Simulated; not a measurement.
**LiSb2: from a guess to a relaxed structure**

Where does this trial cell of LiSb2 go when cell and atoms are let free?

Method: DFT PBE, scalar-relativistic, plane waves, PAW.

2 further runs of the same task are left out: 1 that didn't finish, 1 set aside as unsound or not needed.

### 1 Starting point

It takes space group I4/mcm (No. 140, tetragonal). The conventional cell has a = 6.721 Å, b = 6.721 Å, c = 5.566 Å, α = 90.00°, β = 90.00°, γ = 90.00°. Li (site symmetry 422) has 2 Li at 2.78 Å and 8 Sb at 2.88 Å as nearest neighbours. Around Sb (site symmetry m2m) lie 4 Li at 2.88 Å and 3 Sb at 3.05 to 3.26 Å.

Structure file:

```cif
data_structure
_symmetry_space_group_name_H-M 'P 1'
_symmetry_Int_Tables_number 1
_cell_length_a 5.5072
_cell_length_b 5.5072
_cell_length_c 5.5072
_cell_angle_alpha 104.793
_cell_angle_beta 104.793
_cell_angle_gamma 119.297
_cell_volume 125.70
loop_
_atom_site_label
_atom_site_type_symbol
_atom_site_fract_x
_atom_site_fract_y
_atom_site_fract_z
_atom_site_occupancy
Li1 Li 0.25000 0.25000 0.00000 1
Li2 Li 0.75000 0.75000 0.00000 1
Sb1 Sb 0.66049 0.16049 0.82098 1
Sb2 Sb 0.16049 0.33951 0.50000 1
Sb3 Sb 0.33951 0.83951 0.17902 1
Sb4 Sb 0.83951 0.66049 0.50000 1
```

The cell is invented: species swapped into a database cell of MnBi2 (I4/mcm, No. 140), with Li on the Mn sites and Sb on the Bi sites. Lengths come from tabulated atomic sizes and are only a guess.

### 2 The guess as it stands, on a coarse mesh

File input.yaml:

```yaml
crystal:
  lattice:
    - [-3.36042881, 3.36042881, 2.78279631]
    - [3.36042881, -3.36042881, 2.78279631]
    - [3.36042881, 3.36042881, -2.78279631]
  atoms:
    - { symbol: Li, position: [0.25, 0.25, 0.0] }
    - { symbol: Li, position: [0.75, 0.75, 0.0] }
    - { symbol: Sb, position: [0.66049001, 0.16049001, 0.82098001] }
    - { symbol: Sb, position: [0.16049001, 0.33950999, 0.5] }
    - { symbol: Sb, position: [0.33950999, 0.83950999, 0.17901999] }
    - { symbol: Sb, position: [0.83950999, 0.66049001, 0.5] }
basis:
  ecutwfc: 420
kpoints:
  mp_grid: { grid: [4, 4, 4] }
hamiltonian:
  xc: pbe
scf:
  occupations: { method: gaussian, width: 0.1 }
  lower_state_search: "off"
output:
  forces: true
  stress: true
  eigenvalues: true
```

On the command line:

```console
> dft run input.yaml --threads 1 --pin off --max-ram 2560MiB --backend cpu --events-out ev --progress --plain --runs-dir out
```

The log of the run, shortened:

```text
[...]
SCF converged after 6 iterations
Free energy (F): -26347.863003 eV
[...]
E sigma→0 (E₀):  -26347.857952 eV
Entropy (-TS):   -0.010102 eV (-1.684 meV/atom)
Fermi energy:    10.662353 eV
[...]
--- Forces (eV/Å), atoms counted from 1 ---
  atom   1  Li     0.00000000     0.00000000     0.00000000
  atom   2  Li     0.00000000     0.00000000     0.00000000
  atom   3  Sb     0.07818460     0.07818460     0.00000000
  atom   4  Sb    -0.07818460     0.07818460     0.00000000
  atom   5  Sb    -0.07818460    -0.07818460     0.00000000
  atom   6  Sb     0.07818460    -0.07818460     0.00000000
[...]
--- Stress (GPa, compression-positive) ---
        5.669506      -0.000000       0.000000
       -0.000000       5.669506       0.000000
        0.000000      -0.000000       4.363096
  P = ⅓ Tr σ = 5.2340 GPa (52.340 kbar)
--- Band table (eV; the first three rows and the last of 13) ---
[...]
```

Run time: 4.2 s. Hardware: 1 thread of Arm Neoverse V1, shared host; peak memory 0.38 GiB.

Read-out: pressure 5.2 GPa, largest force 0.11 eV/Å, gap on this mesh none (metal). A cheap, loose relaxation comes first.

(Continued in part 2 of 4.)
